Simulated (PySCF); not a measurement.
# C₂H₈Si₂: NMR shifts at several levels of theory

How much do the NMR shifts of C₂H₈Si₂ (`[SiH3]/C=C\[SiH3]`) depend on the level of theory, and what does each level cost?

Computed with PySCF 2.14.0, with density-fitted response routines of our own, on a single molecule in the gas phase. Atoms are numbered from 0 throughout.

## (1) Starting geometry

12 atoms, charge 0, multiplicity 1; geometry from: GFN2-xTB. The atoms were then displaced at random by about 0.01 Å, so the start is not that level's minimum.

Bonds of the start (Å): Si0–C1 1.91, C1–C2 1.35, C2–Si3 1.85, Si0–H4 1.44, Si0–H5 1.47, Si0–H6 1.45, C1–H7 1.11, C2–H8 1.09, Si3–H9 1.50, Si3–H10 1.47, Si3–H11 1.45.

## (2) Geometry optimisation at PBE0-D3(BJ)/def2-SVP

The job: settings as JSON, then the geometry in Å.

```
{"job": {"xc": "PBE0", "basis": "def2-SVP", "d3": "d3bj", "grid": 1, "shake": 0.01, "kind": "geom"}, "charge": 0, "multiplicity": 1}
Si     1.815390    -0.509000    -0.287550
C      0.684830     0.978180     0.113160
C     -0.653110     1.003860     0.253980
Si    -1.795040    -0.439070     0.103670
H      2.707750    -0.700110     0.825160
H      2.576560    -0.135890    -1.485590
H      1.030480    -1.701210    -0.535400
H      1.246120     1.924890     0.239350
H     -1.097720     1.966560     0.521720
H     -3.189410     0.089510     0.264830
H     -1.586570    -1.425290     1.175410
H     -1.699590    -1.080700    -1.197760
```

On the command line:

```console
> OMP_NUM_THREADS=1 python probes_run.py task.json out
```

This one command runs all jobs of the session in turn.

The program printed:

```text
step   0  E = -659.38044823  max force = 0.027164
step   1  E = -659.38496234  max force = 0.003251
step   2  E = -659.38495535  max force = 0.002220
step   3  E = -659.38508113  max force = 0.000826
step   4  E = -659.38509792  max force = 0.000304
step   5  E = -659.38510543  max force = 0.000286
optimisation converged
```

It took 21 s on 1 thread of Arm Neoverse V1, shared host; peak memory 0.43 GiB.

The steps of the relaxation:

| step | energy from step 0 (eV) | largest force component (eV/Å) |
| --- | --- | --- |
| 0 | 0.0000 | 1.3968 |
| 1 | -0.1228 | 0.1672 |
| 2 | -0.1226 | 0.1142 |
| 3 | -0.1261 | 0.0425 |
| 4 | -0.1265 | 0.0156 |
| 5 | -0.1267 | 0.0147 |

Distances of close pairs at the start and the end, largest changes first:

| bond | before (Å) | after (Å) | change (Å) |
| --- | --- | --- | --- |
| Si0–H4 | 1.439 | 1.495 | +0.056 |
| Si0–H6 | 1.449 | 1.494 | +0.045 |
| Si3–H11 | 1.454 | 1.494 | +0.040 |
| C2–Si3 | 1.846 | 1.886 | +0.040 |
| Si0–C1 | 1.911 | 1.874 | -0.036 |
| Si0–H5 | 1.468 | 1.495 | +0.028 |
| Si3–H10 | 1.471 | 1.495 | +0.024 |
| C1–H7 | 1.108 | 1.101 | -0.007 |

The end geometry stands in the next job.

| at the end point | value |
| --- | --- |
| point group (found at 0.08 Å tolerance) | C1 |
| rotational constants (GHz, main isotopes) | 8.613, 2.166, 1.803 |
| dipole moment (D) | 0.78 |

## (3) Shielding tensors: PBE0/pcSseg-2

The job: settings as JSON, then the geometry in Å.

```
{"job": {"kind": "nmr", "xc": "PBE0", "basis": "pcSseg-2", "pop": false}, "charge": 0, "multiplicity": 1}
Si     1.701820    -0.467757    -0.351186
C      0.607490     0.997947     0.058379
C     -0.730395     0.982560     0.203174
Si    -1.893448    -0.490131     0.012491
H      2.671194    -0.712782     0.760316
H      2.485480    -0.199059    -1.596199
H      0.868080    -1.691419    -0.548308
H      1.123699     1.959017     0.204434
H     -1.218093     1.934500     0.460618
H     -3.293417     0.004325     0.179301
H     -1.632350    -1.534169     1.050847
H     -1.766523    -1.121052    -1.336140
```

Level: GIAO PBE0/pcSseg-2 NMR shielding, non-relativistic, gas phase.

The program printed:

```text
coarse grid: 10384 points
cycle   1  E = -659.6448034873  dE = -8.550e-02  |g| = 3.071e-01  |ddm| = 2.418e+00
cycle   2  E = -659.6369833383  dE =  7.820e-03  |g| = 3.347e-01  |ddm| = 4.526e-01
cycle   3  E = -659.6669611044  dE = -2.998e-02  |g| = 3.822e-02  |ddm| = 2.735e-01
cycle   4  E = -659.6673766102  dE = -4.155e-04  |g| = 7.412e-03  |ddm| = 4.322e-02
cycle   5  E = -659.6673866637  dE = -1.005e-05  |g| = 1.183e-03  |ddm| = 8.150e-03
cycle   6  E = -659.6673870830  dE = -4.194e-07  |g| = 4.011e-04  |ddm| = 1.641e-03
final grid: 89248 points
cycle   7  E = -659.6766366122  dE = -4.220e-05  |g| = 4.811e-03  |ddm| = 2.687e-02
cycle   8  E = -659.6766328982  dE =  3.714e-06  |g| = 5.919e-03  |ddm| = 7.790e-03
cycle   9  E = -659.6766426989  dE = -9.801e-06  |g| = 4.040e-04  |ddm| = 4.705e-03
cycle  10  E = -659.6766427071  dE = -8.170e-09  |g| = 3.394e-04  |ddm| = 4.770e-04
cycle  11  E = -659.6766427370  dE = -2.992e-08  |g| = 5.031e-05  |ddm| = 2.398e-04
cycle  12  E = -659.6766427376  dE = -5.841e-10  |g| = 8.284e-06  |ddm| = 4.352e-05
converged SCF energy = -659.6766427376

GIAO shielding tensors (ppm)
atom      isotropic    diamagn.    paramagn.     s11        s22        s33       span
  0 Si     421.039     878.927    -457.889    399.303    409.397    454.417     55.114
  1 C       24.150     254.369    -230.219   -103.165      3.695    171.920    275.085
  2 C       27.081     252.964    -225.883    -95.392      6.348    170.288    265.680
  3 Si     423.823     878.493    -454.670    404.480    415.284    451.705     47.225
  4 H       27.071      28.879      -1.808     24.736     24.940     31.537      6.801
  5 H       27.062      28.776      -1.714     24.702     24.936     31.548      6.846
  6 H       26.807      30.212      -3.405     23.325     27.144     29.951      6.626
  7 H       23.905      30.114      -6.209     21.651     23.419     26.644      4.992
  8 H       23.955      30.056      -6.101     22.030     22.955     26.880      4.849
  9 H       27.158      28.597      -1.439     24.410     25.318     31.745      7.335
 10 H       26.924      29.127      -2.203     24.034     25.926     30.813      6.778
 11 H       26.892      29.168      -2.276     23.906     26.166     30.604      6.698
```

Run time: 33 s. Hardware: 1 thread of Arm Neoverse V1, shared host; peak memory 1.1 GiB.

The references, computed at this level on geometries of the same kind, shield at (ppm): 1H TMS 31.25, 13C TMS 184.1, 29Si TMS 341.3. Their shielding less the atom's gives the shift. The references are single molecules in the gas phase. Atoms listed in one row are averaged.

| atoms | environment | σ (ppm) | δ (ppm) |
| --- | --- | --- | --- |
| C1, C2 | alkene CH | 25.6 | 158.5 |
| H7, H8 | hydrogen on an alkene CH | 23.93 | 7.32 |
| H4, H5, H6, H9, H10, H11 | hydrogen on a silicon bonded to C | 26.99 | 4.26 |
| Si0, Si3 | silicon bonded to C, 3 H | 422.4 | -81.1 |

## (4) Shielding tensors: mPW1PW91/pcSseg-2

Same as in step 3 but for these lines:

```diff
@@ -1,2 +1,2 @@
-{"job": {"kind": "nmr", "xc": "PBE0", "basis": "pcSseg-2", "pop": false}, "charge": 0, "multiplicity": 1}
+{"job": {"kind": "nmr", "xc": "mPW1PW91", "basis": "pcSseg-2", "pop": false}, "charge": 0, "multiplicity": 1}
 Si     1.701820    -0.467757    -0.351186
```

Method: GIAO mPW1PW91/pcSseg-2 NMR shielding, non-relativistic, gas phase.

The program printed:

```text
coarse grid: 10384 points
cycle   1  E = -659.9997269317  dE = -8.779e-02  |g| = 3.075e-01  |ddm| = 2.410e+00
cycle   2  E = -659.9921480192  dE =  7.579e-03  |g| = 3.356e-01  |ddm| = 4.604e-01
cycle   3  E = -660.0223855026  dE = -3.024e-02  |g| = 3.677e-02  |ddm| = 2.754e-01
cycle   4  E = -660.0227752897  dE = -3.898e-04  |g| = 7.670e-03  |ddm| = 4.316e-02
cycle   5  E = -660.0227863627  dE = -1.107e-05  |g| = 1.179e-03  |ddm| = 8.210e-03
cycle   6  E = -660.0227867691  dE = -4.064e-07  |g| = 4.344e-04  |ddm| = 1.645e-03
final grid: 89248 points
cycle   7  E = -660.0309925410  dE = -3.688e-05  |g| = 3.587e-03  |ddm| = 2.699e-02
cycle   8  E = -660.0309904847  dE =  2.056e-06  |g| = 4.476e-03  |ddm| = 6.002e-03
cycle   9  E = -660.0309960014  dE = -5.517e-06  |g| = 3.617e-04  |ddm| = 3.511e-03
cycle  10  E = -660.0309960047  dE = -3.297e-09  |g| = 3.503e-04  |ddm| = 4.723e-04
cycle  11  E = -660.0309960368  dE = -3.204e-08  |g| = 3.775e-05  |ddm| = 2.361e-04
cycle  12  E = -660.0309960372  dE = -3.940e-10  |g| = 9.370e-06  |ddm| = 4.220e-05
converged SCF energy = -660.0309960372

GIAO shielding tensors (ppm)
atom      isotropic    diamagn.    paramagn.     s11        s22        s33       span
  0 Si     418.976     879.088    -460.113    397.274    407.611    452.041     54.767
  1 C       23.592     254.248    -230.655   -104.095      3.508    171.364    275.459
  2 C       26.479     252.908    -226.429    -96.444      6.159    169.722    266.166
  3 Si     421.896     878.653    -456.757    402.649    413.488    449.552     46.903
  4 H       27.141      28.971      -1.830     24.816     25.021     31.588      6.772
  5 H       27.133      28.863      -1.730     24.782     25.017     31.598      6.817
  6 H       26.882      30.355      -3.473     23.417     27.218     30.013      6.596
  7 H       23.986      30.108      -6.122     21.726     23.512     26.720      4.994
  8 H       24.035      30.048      -6.012     22.096     23.056     26.954      4.858
  9 H       27.229      28.656      -1.427     24.487     25.403     31.796      7.309
 10 H       26.997      29.246      -2.250     24.117     26.004     30.868      6.751
 11 H       26.965      29.285      -2.320     23.989     26.243     30.661      6.672
```

It took 31 s on 1 thread of Arm Neoverse V1, shared host; peak memory 1.1 GiB.

Key values: δ C1 158.5, Si0 -80.4, H7 7.28, H4 4.24 ppm (means over like atoms).

## (5) Shielding tensors: WP04/pcSseg-2

Same as in step 4 but for these lines:

```diff
@@ -1,2 +1,2 @@
-{"job": {"kind": "nmr", "xc": "mPW1PW91", "basis": "pcSseg-2", "pop": false}, "charge": 0, "multiplicity": 1}
+{"job": {"kind": "nmr", "xc": "WP04", "basis": "pcSseg-2", "pop": false}, "charge": 0, "multiplicity": 1}
 Si     1.701820    -0.467757    -0.351186
```

With the program's defaults for keys left out, this is: GIAO WP04/pcSseg-2 NMR shielding, non-relativistic, gas phase.

The program printed:

```text
coarse grid: 10384 points
cycle   1  E = -668.6939503058  dE = -1.381e-01  |g| = 4.970e-01  |ddm| = 2.418e+00
cycle   2  E = -668.6422173450  dE =  5.173e-02  |g| = 6.265e-01  |ddm| = 8.324e-01
cycle   3  E = -668.7538295453  dE = -1.116e-01  |g| = 7.069e-02  |ddm| = 5.237e-01
cycle   4  E = -668.7551908231  dE = -1.361e-03  |g| = 9.856e-03  |ddm| = 7.335e-02
cycle   5  E = -668.7552051737  dE = -1.435e-05  |g| = 3.223e-03  |ddm| = 1.181e-02
cycle   6  E = -668.7552061093  dE = -9.356e-07  |g| = 2.586e-03  |ddm| = 3.430e-03
final grid: 89248 points
cycle   7  E = -668.7688130121  dE = -4.953e-05  |g| = 7.642e-03  |ddm| = 3.569e-02
cycle   8  E = -668.7687672299  dE =  4.578e-05  |g| = 1.502e-02  |ddm| = 1.417e-02
cycle   9  E = -668.7688270067  dE = -5.978e-05  |g| = 2.007e-03  |ddm| = 9.986e-03
cycle  10  E = -668.7688280177  dE = -1.011e-06  |g| = 4.692e-04  |ddm| = 1.623e-03
cycle  11  E = -668.7688280769  dE = -5.918e-08  |g| = 9.433e-05  |ddm| = 3.908e-04
cycle  12  E = -668.7688280784  dE = -1.563e-09  |g| = 1.584e-05  |ddm| = 8.743e-05
cycle  13  E = -668.7688280785  dE = -6.844e-11  |g| = 2.079e-06  |ddm| = 1.642e-05
converged SCF energy = -668.7688280785

GIAO shielding tensors (ppm)
atom      isotropic    diamagn.    paramagn.     s11        s22        s33       span
  0 Si     400.584     881.101    -480.517    380.964    391.578    429.211     48.247
  1 C       14.387     255.607    -241.221   -113.728     -2.239    159.127    272.855
  2 C       16.561     254.314    -237.753   -107.523     -0.417    157.621    265.144
  3 Si     402.842     880.597    -477.755    385.296    396.132    427.098     41.801
  4 H       27.986      29.763      -1.777     25.794     25.963     32.201      6.408
  5 H       27.976      29.588      -1.612     25.755     25.964     32.210      6.455
  6 H       27.823      31.787      -3.964     24.555     28.075     30.839      6.284
  7 H       24.787      30.581      -5.794     22.433     24.468     27.460      5.027
  8 H       24.815      30.479      -5.664     22.704     24.084     27.658      4.954
  9 H       28.095      29.147      -1.052     25.475     26.388     32.423      6.948
 10 H       27.859      30.371      -2.512     25.158     26.896     31.523      6.365
 11 H       27.836      30.393      -2.557     25.042     27.122     31.344      6.302
```

Run time: 28 s. Hardware: 1 thread of Arm Neoverse V1, shared host; peak memory 1.1 GiB.

In short: δ C1 156.6, Si0 -73.7, H7 6.81, H4 3.68 ppm (means over like atoms).

## (6) Nuclear shieldings: B97-2/pcSseg-2

Same as in step 5 but for these lines:

```diff
@@ -1,2 +1,2 @@
-{"job": {"kind": "nmr", "xc": "WP04", "basis": "pcSseg-2", "pop": false}, "charge": 0, "multiplicity": 1}
+{"job": {"kind": "nmr", "xc": "B97-2", "basis": "pcSseg-2", "pop": false}, "charge": 0, "multiplicity": 1}
 Si     1.701820    -0.467757    -0.351186
```

Method: GIAO B97-2/pcSseg-2 NMR shielding, non-relativistic, gas phase.

The program printed:

```text
coarse grid: 10384 points
cycle   1  E = -659.9952514195  dE = -9.746e-02  |g| = 3.056e-01  |ddm| = 2.427e+00
cycle   2  E = -659.9851538649  dE =  1.010e-02  |g| = 3.496e-01  |ddm| = 4.713e-01
cycle   3  E = -660.0188054801  dE = -3.365e-02  |g| = 3.494e-02  |ddm| = 2.872e-01
cycle   4  E = -660.0191796099  dE = -3.741e-04  |g| = 7.829e-03  |ddm| = 4.531e-02
cycle   5  E = -660.0191934737  dE = -1.386e-05  |g| = 1.367e-03  |ddm| = 9.732e-03
cycle   6  E = -660.0191939055  dE = -4.319e-07  |g| = 7.515e-04  |ddm| = 1.914e-03
final grid: 89248 points
cycle   7  E = -660.0250405476  dE = -5.590e-05  |g| = 4.315e-03  |ddm| = 3.699e-02
cycle   8  E = -660.0250393944  dE =  1.153e-06  |g| = 3.446e-03  |ddm| = 3.806e-03
cycle   9  E = -660.0250412895  dE = -1.895e-06  |g| = 1.983e-03  |ddm| = 3.492e-03
cycle  10  E = -660.0250423017  dE = -1.012e-06  |g| = 3.161e-04  |ddm| = 1.364e-03
cycle  11  E = -660.0250423285  dE = -2.686e-08  |g| = 6.732e-05  |ddm| = 2.685e-04
cycle  12  E = -660.0250423297  dE = -1.131e-09  |g| = 1.144e-05  |ddm| = 5.882e-05
cycle  13  E = -660.0250423297  dE = -3.388e-11  |g| = 1.206e-06  |ddm| = 1.247e-05
converged SCF energy = -660.0250423297

GIAO shielding tensors (ppm)
atom      isotropic    diamagn.    paramagn.     s11        s22        s33       span
  0 Si     425.238     879.166    -453.928    403.977    414.360    457.378     53.401
  1 C       27.412     254.603    -227.191    -96.900      8.405    170.732    267.632
  2 C       30.209     253.195    -222.985    -89.429     10.897    169.160    258.589
  3 Si     427.810     878.708    -450.898    408.893    419.825    454.713     45.819
  4 H       27.257      29.104      -1.847     24.950     25.158     31.664      6.714
  5 H       27.248      28.987      -1.739     24.917     25.153     31.675      6.758
  6 H       27.012      30.566      -3.554     23.578     27.343     30.115      6.537
  7 H       24.108      30.208      -6.100     21.936     23.645     26.743      4.807
  8 H       24.154      30.120      -5.965     22.290     23.193     26.981      4.691
  9 H       27.349      28.751      -1.402     24.633     25.540     31.874      7.241
 10 H       27.114      29.413      -2.299     24.266     26.129     30.948      6.682
 11 H       27.083      29.448      -2.365     24.140     26.366     30.744      6.603
```

It took 28 s on 1 thread of Arm Neoverse V1, shared host; peak memory 1.1 GiB.

In short: δ C1 154.7, Si0 -78.9, H7 7.23, H4 4.18 ppm (means over like atoms).

## (7) Shielding tensors: BHandHLYP/pcSseg-2

Same as in step 6 but for these lines:

```diff
@@ -1,2 +1,2 @@
-{"job": {"kind": "nmr", "xc": "B97-2", "basis": "pcSseg-2", "pop": false}, "charge": 0, "multiplicity": 1}
+{"job": {"kind": "nmr", "xc": "BHandHLYP", "basis": "pcSseg-2", "pop": false}, "charge": 0, "multiplicity": 1}
 Si     1.701820    -0.467757    -0.351186
```

Method: GIAO BHandHLYP/pcSseg-2 NMR shielding, non-relativistic, gas phase.

The program printed:

```text
coarse grid: 10384 points
cycle   1  E = -659.9463605175  dE = -7.369e-02  |g| = 2.661e-01  |ddm| = 2.377e+00
cycle   2  E = -659.9609972445  dE = -1.464e-02  |g| = 1.669e-01  |ddm| = 3.746e-01
cycle   3  E = -659.9677897283  dE = -6.792e-03  |g| = 4.384e-02  |ddm| = 1.487e-01
cycle   4  E = -659.9683558864  dE = -5.662e-04  |g| = 8.536e-03  |ddm| = 5.186e-02
cycle   5  E = -659.9683701404  dE = -1.425e-05  |g| = 7.496e-04  |ddm| = 6.899e-03
cycle   6  E = -659.9683703869  dE = -2.465e-07  |g| = 2.826e-04  |ddm| = 1.256e-03
final grid: 89248 points
cycle   7  E = -659.9760565047  dE = -1.311e-05  |g| = 1.644e-03  |ddm| = 1.614e-02
cycle   8  E = -659.9760566865  dE = -1.817e-07  |g| = 1.312e-03  |ddm| = 2.382e-03
cycle   9  E = -659.9760571402  dE = -4.537e-07  |g| = 1.618e-04  |ddm| = 1.101e-03
cycle  10  E = -659.9760571462  dE = -5.997e-09  |g| = 6.277e-05  |ddm| = 1.683e-04
cycle  11  E = -659.9760571469  dE = -6.924e-10  |g| = 2.698e-05  |ddm| = 6.815e-05
converged SCF energy = -659.9760571469

GIAO shielding tensors (ppm)
atom      isotropic    diamagn.    paramagn.     s11        s22        s33       span
  0 Si     423.294     877.365    -454.071    402.811    412.636    454.435     51.623
  1 C       23.804     254.386    -230.582   -111.825      9.625    173.612    285.437
  2 C       26.702     252.513    -225.811   -104.532     12.283    172.353    276.885
  3 Si     425.273     876.871    -451.598    406.219    418.923    450.678     44.460
  4 H       27.427      28.968      -1.541     25.072     25.293     31.915      6.843
  5 H       27.417      28.873      -1.457     25.043     25.283     31.924      6.880
  6 H       27.177      30.186      -3.010     23.706     27.452     30.373      6.667
  7 H       24.312      30.586      -6.274     21.923     23.773     27.240      5.316
  8 H       24.356      30.495      -6.139     22.228     23.347     27.493      5.265
  9 H       27.499      28.702      -1.203     24.734     25.657     32.107      7.373
 10 H       27.276      29.109      -1.833     24.398     26.267     31.163      6.765
 11 H       27.247      29.150      -1.903     24.278     26.503     30.960      6.683
```

It took 25 s on 1 thread of Arm Neoverse V1, shared host; peak memory 1.1 GiB.

Key values: δ C1 159.0, Si0 -78.5, H7 7.11, H4 4.11 ppm (means over like atoms).

## (8) NMR shieldings: CAM-B3LYP/pcSseg-2

Same as in step 7 but for these lines:

```diff
@@ -1,2 +1,2 @@
-{"job": {"kind": "nmr", "xc": "BHandHLYP", "basis": "pcSseg-2", "pop": false}, "charge": 0, "multiplicity": 1}
+{"job": {"kind": "nmr", "xc": "CAM-B3LYP", "basis": "pcSseg-2", "pop": false}, "charge": 0, "multiplicity": 1}
 Si     1.701820    -0.467757    -0.351186
```

With the program's defaults for keys left out, this is: GIAO CAM-B3LYP/pcSseg-2 NMR shielding, non-relativistic, gas phase.

The program printed:

```text
coarse grid: 10384 points
cycle   1  E = -659.9620641425  dE = -8.484e-02  |g| = 2.792e-01  |ddm| = 2.376e+00
cycle   2  E = -659.9722566443  dE = -1.019e-02  |g| = 2.089e-01  |ddm| = 3.755e-01
cycle   3  E = -659.9825860463  dE = -1.033e-02  |g| = 3.527e-02  |ddm| = 1.671e-01
cycle   4  E = -659.9829663818  dE = -3.803e-04  |g| = 1.022e-02  |ddm| = 4.872e-02
cycle   5  E = -659.9829862444  dE = -1.986e-05  |g| = 8.305e-04  |ddm| = 8.291e-03
cycle   6  E = -659.9829866196  dE = -3.752e-07  |g| = 2.622e-04  |ddm| = 1.918e-03
final grid: 89248 points
cycle   7  E = -659.9938881135  dE = -2.096e-05  |g| = 2.234e-03  |ddm| = 1.680e-02
cycle   8  E = -659.9938883349  dE = -2.214e-07  |g| = 1.860e-03  |ddm| = 3.034e-03
cycle   9  E = -659.9938892182  dE = -8.832e-07  |g| = 2.101e-04  |ddm| = 1.491e-03
cycle  10  E = -659.9938892279  dE = -9.737e-09  |g| = 6.768e-05  |ddm| = 2.036e-04
cycle  11  E = -659.9938892285  dE = -6.401e-10  |g| = 2.518e-05  |ddm| = 7.570e-05
converged SCF energy = -659.9938892285

GIAO shielding tensors (ppm)
atom      isotropic    diamagn.    paramagn.     s11        s22        s33       span
  0 Si     411.650     877.981    -466.331    389.095    400.277    445.577     56.482
  1 C       20.026     254.049    -234.023   -113.149      1.768    171.458    284.607
  2 C       22.926     252.140    -229.213   -105.532      4.267    170.045    275.577
  3 Si     413.686     877.507    -463.821    392.866    406.749    441.443     48.577
  4 H       27.244      28.772      -1.529     24.937     25.130     31.663      6.727
  5 H       27.233      28.694      -1.462     24.901     25.125     31.672      6.771
  6 H       26.978      29.872      -2.894     23.521     27.300     30.114      6.593
  7 H       24.135      30.445      -6.310     21.755     23.697     26.954      5.199
  8 H       24.170      30.403      -6.233     22.088     23.234     27.189      5.102
  9 H       27.310      28.583      -1.273     24.575     25.495     31.860      7.285
 10 H       27.092      28.848      -1.757     24.235     26.116     30.925      6.690
 11 H       27.059      28.899      -1.840     24.107     26.352     30.719      6.612
```

Run time: 39 s. Hardware: 1 thread of Arm Neoverse V1, shared host; peak memory 1.2 GiB.

This run: δ C1 161.1, Si0 -83.7, H7 7.18, H4 4.18 ppm (means over like atoms).

(Part 1 of 2 ends here.)
